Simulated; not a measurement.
**H4INO2Si: rigid torsion scan in Python**

The task is a rigid torsion scan, for H4INO2Si. SMILES: N[Si](O)(O)I.

All numbers are computed with an electronic-structure code through its Python package. Level of theory: r2SCAN/def2-SVP.

## 1. The structure

Bond lengths: N1–Si2 1.646 Å, Si2–O3 1.602 Å, Si2–O4 1.596 Å, Si2–I5 2.408 Å, N1–H6 1.093 Å, N1–H7 1.012 Å, O3–H8 1.033 Å, O4–H9 1.009 Å. Angles: N1–Si2–O3 102.3°, N1–Si2–O4 105.9°, N1–Si2–I5 111.0°, O3–Si2–O4 109.2°, O3–Si2–I5 112.5°, O4–Si2–I5 114.9°, Si2–N1–H6 106.4°, Si2–N1–H7 111.4°, H6–N1–H7 102.2°, Si2–O3–H8 114.6°, Si2–O4–H9 118.3°.

The script holds or builds the structure itself.

## 2. The code

Input file torsion_h4ino2si.py:

```python
import dft as az
from ase import Atoms

BASIS = "def2-SVP"
FUNCTIONAL = "r2scan"
FORCE_TOL = 0.02


def main() -> None:
    atoms = Atoms(["N", "Si", "O", "O", "I", "H", "H", "H", "H"], positions=[
        [0.3417, 0.9993, -0.7896],
        [-0.1248, -0.3278, 0.0645],
        [1.2768, -0.9281, 0.5573],
        [-0.9329, 0.2242, 1.3254],
        [-1.3472, -1.8655, -1.3278],
        [-0.4963, 1.6998, -0.7538],
        [0.4086, 0.7967, -1.7788],
        [2.0524, -0.2464, 0.5824],
        [-1.09, -0.3985, 2.1032],
    ])

    first = az.Crystal.molecule_from_ase(atoms).calculation()
    first = first.basis(gaussian=BASIS)
    first = first.functional(FUNCTIONAL)
    first = first.relax(force_tolerance=FORCE_TOL, max_steps=80)
    atoms.positions = first.run().report["positions_ang"]

    start = atoms.get_dihedral(0, 1, 3, 8)
    energies = {}
    for turn in range(0, 360, 30):
        turned = atoms.copy()
        turned.set_dihedral(0, 1, 3, 8, start + turn, indices=[3, 8])
        model = (
            az.Crystal.molecule_from_ase(turned).calculation()
            .basis(gaussian=BASIS)
            .functional(FUNCTIONAL)
        )
        energies[round((start + turn) % 360)] = model.run().report["free_energy_ev"]
    floor = min(energies.values())
    print("dihedral N0-Si1-O3-H8 (deg)   E - E(min) (kcal/mol)")
    for angle, e in sorted(energies.items()):
        print(f"{angle:8d} {23.060548 * (e - floor):14.3f}  " + "#" * int(30 * (e - floor) / max(max(energies.values()) - floor, 1e-9)))


if __name__ == "__main__":
    main()
```

## 3. The calls as engine input

The engine receives this input (first run):

```yaml
crystal:
  periodic: [false, false, false]
  atoms:
    - { symbol: "N", position_ang: [0.3417, 0.9993, -0.7896] }
    - { symbol: Si, position_ang: [-0.1248, -0.3278, 0.0645] }
    - { symbol: O, position_ang: [1.2768, -0.9281, 0.5573] }
    - { symbol: O, position_ang: [-0.9329, 0.2242, 1.3254] }
    - { symbol: I, position_ang: [-1.3472, -1.8655, -1.3278] }
    - { symbol: H, position_ang: [-0.4963, 1.6998, -0.7538] }
    - { symbol: H, position_ang: [0.4086, 0.7967, -1.7788] }
    - { symbol: H, position_ang: [2.0524, -0.2464, 0.5824] }
    - { symbol: H, position_ang: [-1.09, -0.3985, 2.1032] }
basis:
  gaussian:
    orbitals: def2-SVP
hamiltonian:
  xc: r2scan
relax:
  f_tol: 0.02
  max_steps: 80
```

## 4. Launch

The run is started by

```
$ python torsion_h4ino2si.py
```

What it wrote:

```text
dihedral N0-Si1-O3-H8 (deg)   E - E(min) (kcal/mol)
       7          4.569  #############################
      37          4.638  ##############################
      67          3.729  ########################
      97          2.197  ##############
     127          0.673  ####
     157          0.000
     187          0.677  ####
     217          2.217  ##############
     247          3.570  #######################
     277          4.056  ##########################
     307          3.907  #########################
     337          3.995  #########################
```

Run time: 4 min. Hardware: 1 thread of Arm Neoverse V1, shared host; peak memory 0.25 GiB.

## 5. Path of the relaxation of run 0

The steps of the relaxation:

| step | E - E(step 1) (eV) | largest force component (eV/Å) |
| --- | --- | --- |
| 1 | 0.0000 | 4.1595 |
| 2 | -0.6391 | 1.3191 |
| 3 | -0.7530 | 0.4028 |
| 4 | -0.7722 | 0.7846 |
| 5 | -0.7923 | 0.2956 |
| 6 | -0.7944 | 0.5648 |
| 7 | -0.8002 | 0.4895 |
| 8 | -0.8043 | 0.2819 |
| 9 | -0.8045 | 0.0721 |
| 10 | -0.8118 | 0.2955 |
| 11 | -0.8139 | 0.0877 |
| 12 | -0.8143 | 0.0417 |
| 13 | -0.8147 | 0.0134 |

Step 1 is the start.

Before: Bond lengths: N1–Si2 1.646 Å, Si2–O3 1.602 Å, Si2–O4 1.596 Å, Si2–I5 2.408 Å, N1–H6 1.093 Å, N1–H7 1.012 Å, O3–H8 1.033 Å, O4–H9 1.009 Å. Angles: N1–Si2–O3 102.3°, N1–Si2–O4 105.9°, N1–Si2–I5 111.0°, O3–Si2–O4 109.2°, O3–Si2–I5 112.5°, O4–Si2–I5 114.9°, Si2–N1–H6 106.4°, Si2–N1–H7 111.4°, H6–N1–H7 102.2°, Si2–O3–H8 114.6°, Si2–O4–H9 118.3°.

After: Bond lengths: N1–Si2 1.705 Å, Si2–O3 1.653 Å, Si2–O4 1.652 Å, Si2–I5 2.473 Å, N1–H6 1.016 Å, N1–H7 1.015 Å, O3–H8 0.967 Å, O4–H9 0.965 Å. Angles: N1–Si2–O3 110.0°, N1–Si2–O4 104.8°, N1–Si2–I5 116.9°, O3–Si2–O4 115.8°, O3–Si2–I5 102.3°, O4–Si2–I5 107.6°, Si2–N1–H6 118.5°, Si2–N1–H7 119.8°, H6–N1–H7 111.1°, Si2–O3–H8 113.3°, Si2–O4–H9 115.9°.

Run 0 is this relaxation; the runs after it count from 1.

## 6. The engine's runs

The 12 runs, in the order started:

| run | turn (°) | energy from run 1 (eV) | SCF cycles | CPU time (s) |
| --- | --- | --- | --- | --- |
| 1 | 0 | 0.0000 | 18 | 8.5 |
| 2 | 30 | 0.0294 | 18 | 8.4 |
| 3 | 60 | 0.0961 | 18 | 8.4 |
| 4 | 90 | 0.1548 | 18 | 8.5 |
| 5 | 120 | 0.1759 | 18 | 8.5 |
| 6 | 150 | 0.1694 | 18 | 8.5 |
| 7 | 180 | 0.1732 | 18 | 8.4 |
| 8 | 210 | 0.1981 | 19 | 8.1 |
| 9 | 240 | 0.2011 | 18 | 8.4 |
| 10 | 270 | 0.1617 | 18 | 8.5 |
| 11 | 300 | 0.0953 | 18 | 8.4 |
| 12 | 330 | 0.0292 | 17 | 7.7 |

## 7. Outcome

```
              quantity     value
         runs compared        12
       range of energy  0.201 eV
lowest point, turn (°)         0
```

In words: The lowest point lies at a turn of 0°, the highest 0.201 eV (19.4 kJ/mol) above it at 240°. The grid can miss the true lowest and highest points, and the rest of the molecule is held rigid. Run 0: The relaxation took 12 moves; the largest shift is 0.447 Å, of atom 5 (I). Notes:
- The scan is rigid and the energies are electronic, in a modest basis. With rigid groups the curve can differ much from the relaxed path, the start wasn't checked as a minimum of this torsion, and equivalent turns needn't return to the same energy.
- def2 sets replace the cores of elements past krypton by effective core potentials.
